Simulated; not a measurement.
# C3H7N, SMILES CC1CN1: an atomisation energy

Program: the program's Python interface.

Run as a notebook:

In [1]:
```python
from collections import Counter

import dft as az
from ase import Atoms
```

In [2]:
```python
def energy(molecule, charge=0, unpaired=0):
    calc = molecule.calculation().basis(gaussian='aug-cc-pVDZ').functional('b3lyp')
    if charge:
        calc = calc.charge(charge)
    if unpaired:
        calc = calc.spin('collinear', total=unpaired)
    report = calc.run(threads=1, pin='off').report
    if report['published_state_doubts']:
        print('  doubts:', report['published_state_doubts'])
    return report['free_energy_ev']
```

In [3]:
```python
atoms = Atoms(['C', 'C', 'C', 'N', 'H', 'H', 'H', 'H', 'H', 'H', 'H'], positions=[
    (1.3366, 0.2239, -0.3411),
    (-0.004, -0.4073, -0.1906),
    (-1.2127, 0.4333, 0.1252),
    (-0.6233, -0.4503, 1.129),
    (1.4799, 0.5566, -1.374),
    (1.4645, 1.0913, 0.3154),
    (2.1233, -0.4999, -0.1057),
    (-0.1273, -1.2813, -0.8187),
    (-1.0829, 1.4946, 0.2974),
    (-2.1724, 0.1377, -0.2791),
    (-1.1817, -1.2984, 1.2423),
])
geometry = az.Crystal.molecule_from_ase(atoms)

# Hund ground states
unpaired = {'C': 2, 'N': 3, 'H': 1}
counts = Counter(site.symbol for site in geometry.cartesian_sites)
atom_energy = {s: energy(az.Crystal.molecule().atom(s, (0, 0, 0)), 0, unpaired[s]) for s in counts}
whole = energy(geometry, 0, 0)
for s, e in atom_energy.items():
    print(f'{s:2s} x{counts[s]}  {e:14.5f} eV')
print(f'C3H7N: {whole:.5f} eV')
split = sum(counts[s] * e for s, e in atom_energy.items()) - whole
print(f'atomisation energy (no zero-point term): {96.485332 * split:.1f} kJ/mol, {split / sum(counts.values()):.3f} eV an atom')
```
```text
C  x3     -1030.06513 eV
N  x1     -1485.57406 eV
H  x7       -13.65079 eV
C3H7N: -4714.69198 eV
atomisation energy (no zero-point term): 4184.3 kJ/mol, 3.942 eV an atom
```

4184.3 kJ/mol from the electronic energies, without the zero-point term.

Caveats:
- Total energies depend on the basis set; only differences at equal settings carry meaning.
- The geometry is a force-field or estimated start, not a minimum of this method, and the basis set is short of its limit. All parts are taken at fixed geometry, without zero-point energy.
- b3lyp holds the VWN-RPA fit, as in Gaussian; the form of ORCA and Turbomole is b3lyp5.
- Finished in 5.1 s on 1 thread of Intel(R) Xeon(R) Processor @ 2.30GHz, with other jobs on the host, peak memory 0.36 GiB.
